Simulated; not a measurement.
**Bi2S: a trial structure relaxed**

Aim: relax Bi2S from this start, ThSi2 type (I4_1/amd, No. 141), and see where it ends.

Computed with an electronic-structure code (DFT PBE, scalar-relativistic, plane waves, PAW, unless a step's input says otherwise).

### 1 The system as given

It takes space group I4_1/amd (No. 141, tetragonal). The conventional cell has a = 4.709 Å, b = 4.709 Å, c = 16.372 Å, α = 90.00°, β = 90.00°, γ = 90.00°. Around Bi (site symmetry 2mm) lie 3 Bi at 2.72 to 2.73 Å and 6 S at 3.60 Å. S (site symmetry -4m2) is surrounded by 12 Bi at 3.60 Å.

As a file:

```cif
data_structure
_symmetry_space_group_name_H-M 'I4_1/amd:1'
_symmetry_Int_Tables_number 141
_cell_length_a 4.7088
_cell_length_b 4.7088
_cell_length_c 16.3725
_cell_angle_alpha 90.000
_cell_angle_beta 90.000
_cell_angle_gamma 90.000
_cell_volume 363.03
loop_
_atom_site_label
_atom_site_type_symbol
_atom_site_symmetry_multiplicity
_atom_site_Wyckoff_symbol
_atom_site_fract_x
_atom_site_fract_y
_atom_site_fract_z
_atom_site_occupancy
Bi1 Bi 8 e 0.00000 0.00000 0.41650 1
S1 S 4 a 0.00000 0.00000 0.00000 1
```

### 2 Quick check of gap, pressure and forces

input.yaml reads:

```yaml
crystal:
  lattice:
    - [-2.3544116542, 2.3544116542, 8.1862311175]
    - [2.3544116542, -2.3544116542, 8.1862311175]
    - [2.3544116542, 2.3544116542, -8.1862311175]
  atoms:
    - { symbol: Bi, position: [0.4165, 0.4165, 0.0] }
    - { symbol: Bi, position: [0.1665, 0.6665, 0.5] }
    - { symbol: Bi, position: [0.3335, 0.8335, 0.5] }
    - { symbol: Bi, position: [0.5835, 0.5835, 0.0] }
    - { symbol: S, position: [0.0, 0.0, 0.0] }
    - { symbol: S, position: [0.75, 0.25, 0.5] }
basis:
  ecutwfc: 420
kpoints:
  mp_grid: { grid: [6, 6, 6] }
hamiltonian:
  xc: pbe
scf:
  occupations: { method: gaussian, width: 0.1 }
  lower_state_search: "off"
output:
  forces: true
  stress: true
  eigenvalues: true
```

The run is started by

```bash
$ dft run input.yaml --threads 1 --pin off --max-ram 2560MiB --backend cpu --events-out ev --progress --plain --runs-dir out
```

Output, cut to the lines that bear on the results:

```text
[...]
SCF converged after 7 iterations
Free energy (F): -51384.785151 eV
[...]
E sigma→0 (E₀):  -51384.770173 eV
Entropy (-TS):   -0.029957 eV (-4.993 meV/atom)
Fermi energy:    8.767346 eV
[...]
--- Forces (eV/Å), atoms counted from 1 ---
  atom   1  Bi     0.00000000    -0.00000000    -0.07848709
  atom   2  Bi     0.00000000    -0.00000000    -0.07848709
  atom   3  Bi     0.00000000     0.00000000     0.07848709
  atom   4  Bi     0.00000000     0.00000000     0.07848709
  atom   5  S     -0.00000000    -0.00000000     0.00000000
  atom   6  S     -0.00000000    -0.00000000     0.00000000
[...]
--- Stress (GPa, compression-positive) ---
        5.468629       0.000000      -0.000000
        0.000000       5.468629      -0.000000
        0.000000       0.000000      19.023806
  P = ⅓ Tr σ = 9.9870 GPa (99.870 kbar)
--- Band table (eV; the first three rows and the last of 30) ---
[...]
```

Run time: 12 s. Hardware: 1 thread of Arm Neoverse V2, shared host; peak memory 0.47 GiB.

The probe gives pressure 10.0 GPa, largest force 0.08 eV/Å, gap on this mesh none (metal). Stress or forces are large, so a loose relaxation on a coarse mesh comes first.

(Part 1 of 3 ends here.)
